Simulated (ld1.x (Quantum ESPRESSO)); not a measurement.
# Changing the settings of an ultrasoft potential for Hg, part 2 of 2

Aim: generate and test one potential in full, then change one design choice at a time and see what happens to hardness, ghosts and transferability.

ld1.x (Quantum ESPRESSO) 7.5; first potential LDA (PZ), scalar-relativistic. Step numbers count through all parts.

## (6) Variant: augmentation PSQ, radius 1.20 bohr

Input file Hg.in:

```
 &input
   title='Hg', zed=80., rel=1, dft='PZ', iswitch=3,
   config='[Xe] 4f14 5d10 6s1.5 6p0.5',
   nld=3, rlderiv=3.15, eminld=-3.0, emaxld=5.0, deld=0.02
 /
 &inputp
   pseudotype=3, tm=.true., lloc=-1, rcloc=1.90,
   nlcc=.true.,
   which_augfun='PSQ', rmatch_augfun=1.20,
   file_pseudopw='Hg.UPF', file_wfcaegen='ae.wfc', file_wfcncgen='nc.wfc', file_beta='beta', file_chi='chi', file_wfcusgen='us.wfc'
 /
6
6S  1  0   1.50   0.00  1.65  2.30  0.0
6S  1  0   0.00   0.65  1.65  2.30  0.0
6P  2  1   0.50   0.00  2.15  2.90  0.0
6P  2  1   0.00   0.25  2.15  2.90  0.0
5D  3  2  10.00   0.00  1.45  1.85  0.0
5D  3  2   0.00   1.25  1.45  1.85  0.0
 &test
   configts(1)='5d10 6s1.5 6p0.5'
 /
```

Command:

```
ld1.x < Hg.in > Hg.out
```

Output in Hg.out (without the banner and most projector matrices):

```text
     Program LD1 v.7.5
     [... all-electron run as in step 2 ...]


     --------------------- Generating US pseudopotential ---------------------

      Generating local potential from pseudized AE potential:
      Matching radius rcloc =   1.9000

      Local pseudo, rcloc= 1.902 Estimated cut-off energy=     7.00 Ry

      Computing core charge for nlcc:

       r > 0.97 : true rho core
       r < 0.97 : rho core = a sin(br)/r    a=  23.75  b=   2.56

      Integrated core pseudo-charge :  13.96
      Wfc-us  6S rcutus= 2.323  Estimated cut-off energy=     8.42 Ry
      Wfc-us  6S rcutus= 2.323  Estimated cut-off energy=    10.72 Ry
      Wfc-us  6P rcutus= 2.909  Estimated cut-off energy=     8.72 Ry
      Wfc-us  6P rcutus= 2.909  Estimated cut-off energy=     9.33 Ry
      Wfc-us  5D rcutus= 1.855  Estimated cut-off energy=    34.02 Ry
      Wfc-us  5D rcutus= 1.855  Estimated cut-off energy=    54.28 Ry

     Q pseudized with Bessel functions
     Expected ecutrho=     286.9734 due to l1=  2   l2=  2

 %%%%%%%%%%%%%%%%%%%%%%%%%%%%%%%%%%%%%%%%%%%%%%%%%%%%%%%%%%%%%%%%%%%%%%%%%%%%%%
     Error in routine chargeps (1):
     negative rho
 %%%%%%%%%%%%%%%%%%%%%%%%%%%%%%%%%%%%%%%%%%%%%%%%%%%%%%%%%%%%%%%%%%%%%%%%%%%%%%

     stopping ...
```

Wall time 0.22 s (1 thread, shared host).

The generator stops with "chargeps: negative rho". The reason: the spherical valence density built from the smooth waves and the augmentation charge turned negative at some radius.

## (7) Variant: waves 6s (bound): rcut 1.65, rcutus 2.28 bohr; 6s channel at 0.65 Ry: rcut 1.65, rcutus …

In full, the change is: waves 6s (bound): rcut 1.65, rcutus 2.28 bohr; 6s channel at 0.65 Ry: rcut 1.65, rcutus 2.28 bohr.

Hg.in, as its differences from that of step 6:

```diff
@@ -8,3 +8,2 @@
    nlcc=.true.,
-   which_augfun='PSQ', rmatch_augfun=1.20,
    file_pseudopw='Hg.UPF', file_wfcaegen='ae.wfc', file_wfcncgen='nc.wfc', file_beta='beta', file_chi='chi', file_wfcusgen='us.wfc'
@@ -12,4 +11,4 @@
 6
-6S  1  0   1.50   0.00  1.65  2.30  0.0
-6S  1  0   0.00   0.65  1.65  2.30  0.0
+6S  1  0   1.50   0.00  1.65  2.28  0.0
+6S  1  0   0.00   0.65  1.65  2.28  0.0
 6P  2  1   0.50   0.00  2.15  2.90  0.0
```

Command:

```
ld1.x < Hg.in > Hg.out
```

The output, Hg.out (without the banner and most projector matrices):

```text
     Program LD1 v.7.5
     [... all-electron run as in step 2 ...]


     --------------------- Generating US pseudopotential ---------------------

      Generating local potential from pseudized AE potential:
      Matching radius rcloc =   1.9000

      Local pseudo, rcloc= 1.902 Estimated cut-off energy=     7.00 Ry

      Computing core charge for nlcc:

       r > 0.97 : true rho core
       r < 0.97 : rho core = a sin(br)/r    a=  23.75  b=   2.56

      Integrated core pseudo-charge :  13.96

      Wfc   6S  rcut= 1.637  Using Troullier-Martins method
      Wfc-us  6S rcutus= 2.266  Estimated cut-off energy=     8.77 Ry

      Wfc   6S  rcut= 1.637  Using Troullier-Martins method
      Wfc-us  6S rcutus= 2.266  Estimated cut-off energy=    10.92 Ry

      Wfc   6P  rcut= 2.155  Using Troullier-Martins method
      Wfc-us  6P rcutus= 2.909  Estimated cut-off energy=     8.72 Ry

      Wfc   6P  rcut= 2.155  Using Troullier-Martins method
      Wfc-us  6P rcutus= 2.909  Estimated cut-off energy=     9.33 Ry

      Wfc   5D  rcut= 1.445  Using Troullier-Martins method
      Wfc-us  5D rcutus= 1.855  Estimated cut-off energy=    34.02 Ry

      Wfc   5D  rcut= 1.445  Using Troullier-Martins method
      Wfc-us  5D rcutus= 1.855  Estimated cut-off energy=    54.28 Ry

     ------------------- End of pseudopotential generation -------------------

     [... all-electron run as in step 2 ...]


     Computing logarithmic derivative in   3.15580
     Computing logarithmic derivative in   3.15580
     Computing the partial wave expansion
     R is outside the sphere for l=    0 j= 0.00
     R is outside the sphere for l=    0 j= 0.00
     R is outside the sphere for l=    1 j= 0.00
     R is outside the sphere for l=    1 j= 0.00
     R is outside the sphere for l=    2 j= 0.00
     R is outside the sphere for l=    2 j= 0.00

     ---------------------- Testing the pseudopotential ----------------------

     Hg
     scalar relativistic calculation

     atomic number is 80.00   valence charge is 12.00
     dft =PZ   lsd =0 sic =0 latt =0  beta=0.20 tr2=1.0E-14
     mesh =1279 r(mesh) =  98.78773 xmin = -7.00 dx = 0.01250

     n l     nl             e AE (Ry)        e PS (Ry)    De AE-PS (Ry)
     3 2     5D   1(10.00)       -0.82226       -0.82226        0.00000
     1 0     6S   1( 1.50)       -0.58573       -0.58573        0.00000
     2 1     6P   1( 0.50)       -0.13284       -0.13284        0.00000

     eps = 1.9E-17  iter =  4

     Etot =  -39223.741729 Ry,  -19611.870865 Ha, -533666.193104 eV
     Etotps =  -110.278584 Ry,     -55.139292 Ha,   -1500.416575 eV

     Ekin =      41.769254 Ry,      20.884627 Ha,     568.299651 eV
     Encl =    -188.625366 Ry,     -94.312683 Ha,   -2566.378844 eV
     Ehrt =      76.919889 Ry,      38.459945 Ha,    1046.548410 eV
     Ecxc =     -43.164572 Ry,     -21.582286 Ha,    -587.283924 eV
     (Ecc =     -26.171755 Ry,     -13.085878 Ha,    -356.084872 eV)
     Epseu=       2.822211 Ry,       1.411105 Ha,      38.398132 eV

     ---------------------- End of pseudopotential test ----------------------
```

Run time: 3.2 s. Hardware: 1 thread, shared host. This counts the later configuration tests of the new file too.

The test run was repeated on this file; only its results are given.

Excitation and ionisation energies from 5d10 6s1.5 6p0.5, with the error of the potential. Spin-polarised rows fill open shells by Hund's rule and count from the unpolarised reference. A star marks tests that logged a warning.

| valence configuration | charge | ΔE all-electron (eV) | error AE − PS (meV) |
| --- | --- | --- | --- |
| 5d10 6s2 6p0 | 0 | -3.021 | +0.8 |
| 5d10 6s1 6p0 | +1 | 8.027 | -4.8 |
| 5d10 6s0 6p0 | +2 | 27.423 | -23 |
| 5d10 6s1.5 6p0 | +0.5 | 1.506 | -1.0 |
| 5d8 6s0 6p0 | +4 | 113.271 | -293 |
| 5d9 6s2 6p0 * | +1 | 12.712 | -25 |
| 5d9 6s0 6p0 | +3 | 63.236 | -71 |
| 5d10 6s1.5 6p0.5 (spin-polarised) | 0 | -0.108 | +0.2 |
| 5d10 6s1 6p0 (spin-polarised) | +1 | 7.866 | -5.5 |

Against the first potential, the loose cutoff stays at 35 Ry, the largest test error stays at -293 meV and there is no bound ghost.

## (8) Results

What follows sums up all 2 parts.

Cutoffs, loose and tight: the cutoffs (Ry, on a coarse ladder) from which the occupation-weighted sum of valence levels, in a spherical-Bessel basis at the reference potential, stays within 10 and 1 mRy of its value at 400 Ry; empty and scattering waves don't count. The number of plane waves in a given cell goes as the cutoff to the power 3/2; it is given for the loose cutoff, relative to the first potential. Test errors are all-electron less pseudo; runs with another core, reference, functional or relativity have tests of their own. The phase difference is the largest within 1 Ry of zero, over the channels with partial waves. A dash means not determined. The table holds 10 more runs of the series, not printed above.

| change | outcome | cutoff, loose | cutoff, tight | plane waves, relative | bound ghosts | largest test error (meV) | phase difference near zero (rad) | lowest overlap eigenvalue (Bessel basis) |
| --- | --- | --- | --- | --- | --- | --- | --- | --- |
| first potential | generated | 35 Ry | 55 Ry | 1.00 | none | -293 | 0.000 | 0.348 |
| augmentation PSQ, radius 1.20 bohr | failed: chargeps: negative rho | – | – | – | – | – | – | – |
| waves 6s (bound): rcut 1.65, rcutus 2.28 bohr; 6s channel at 0.65 Ry: rcut 1.65, rcutus 2.28 bohr | generated | 35 Ry | 55 Ry | 1.00 | none | -293 | 0.000 | 0.374 |
| local potential all-electron potential smoothed inside 1.86 bohr (lloc = -1) | generated | 35 Ry | 55 Ry | 1.00 | s | -293 | 0.000 | 0.341 |
| all radii scaled by 1.32 (s 3.04, p 3.82, d 2.44 bohr); local potential all-electron potential smoothed inside 2.50 bohr (lloc = -1) | generated | – | – | – | not determined | -11 (7 tests unsolved) | 0.634 | 0.311 |
| waves 5d (bound): rcut 1.42, rcutus 1.50 bohr; 5d channel at 1.25 Ry: rcut 1.42, rcutus 1.50 bohr | generated | 50 Ry | 90 Ry | 1.71 | none | -292 | 0.000 | 0.348 |
| type PAW; local potential all-electron potential smoothed inside 1.50 bohr (lloc = -1); augmentation BESSEL, radius 1.20 bohr | generated, overlap not positive | – | – | – | s, p (d not tested) | +179 | 0.000 | -0.601 |
| core [Kr] 4d10 4f14, valence charge 20; reference 5s2 5p6 5d10 6s2 6p0; waves now 5s (bound): rcut 1.15, rcutus 1.40 bohr; 6s (bound): rcut 1.15, rcutus 1.40 bohr; 5p (bound): rcut 1.35, rcutus 1.55 bohr; 6p (bound, empty): rcut 1.35, rcutus 1.55 bohr; 5d (bound): rcut 1.90, rcutus 2.10 bohr; 5d channel at 1.25 Ry: rcut 1.90, rcutus 2.10 bohr; local potential all-electron potential smoothed inside 1.05 bohr (lloc = -1); core correction none (was a·sin(br)/r model core, default radius (core density twice the valence density)) | generated, overlap not positive | – | – | – | not determined | +1732 (8 tests unsolved) | – | -2.211 |
| local potential all-electron potential smoothed inside 1.60 bohr (lloc = -1) | generated, overlap not positive | – | – | – | s, p (d not tested) | -242 | 0.000 | -0.192 |
| reference 5d10 6s2 6p0; waves 6p (bound, empty): rcut 2.15, rcutus 2.90 bohr | generated | 35 Ry | 55 Ry | 1.00 | none | -311 | 0.000 | 0.347 |
| waves 5d channel at -0.62 Ry: rcut 1.45, rcutus 1.85 bohr | generated | 35 Ry | 55 Ry | 1.00 | none | -316 | 0.001 | 0.348 |
| waves 6p (bound): rcut 2.15, rcutus 3.74 bohr; 6p channel at 0.25 Ry: rcut 2.15, rcutus 3.74 bohr | generated | 35 Ry | 55 Ry | 1.00 | none | -293 | 0.002 | 0.348 |
| core correction a·sin(br)/r model core inside 1.06 bohr (was a·sin(br)/r model core, default radius (core density twice the valence density)) | generated | 35 Ry | 55 Ry | 1.00 | none | -293 | 0.000 | 0.348 |

In words: 7 of the potentials share the lowest cutoff, 35 Ry; the highest cutoff read, 50 Ry, costs 1.7 times the plane waves. Among those with the same tests and no ghost or faulty overlap, the variant "waves 5d (bound): rcut 1.42, rcutus 1.50 bohr; 5d channel at 1.25 Ry: rcut …" has the smallest worst error, -292 meV. 3 of the 12 potentials written have a bound ghost. 1 of the changes stops the generator.

The first potential by itself. By total energies transferability is fair for so large an energy: the largest error is 293 meV on 113.3 eV, for 5d8 6s0 6p0. That test lies far up in energy; among those under 40 eV, nearer to bonding, the largest error is 23 meV. Freezing the core accounts for most of it. The potential is soft on the atom at that tolerance: the looser tolerance needs 35 Ry. The slowest occupied level is 5d: taken alone it needs 35 Ry to come within 1 mRy, against 8 Ry for 6s. It is free of bound ghosts as far as tested.
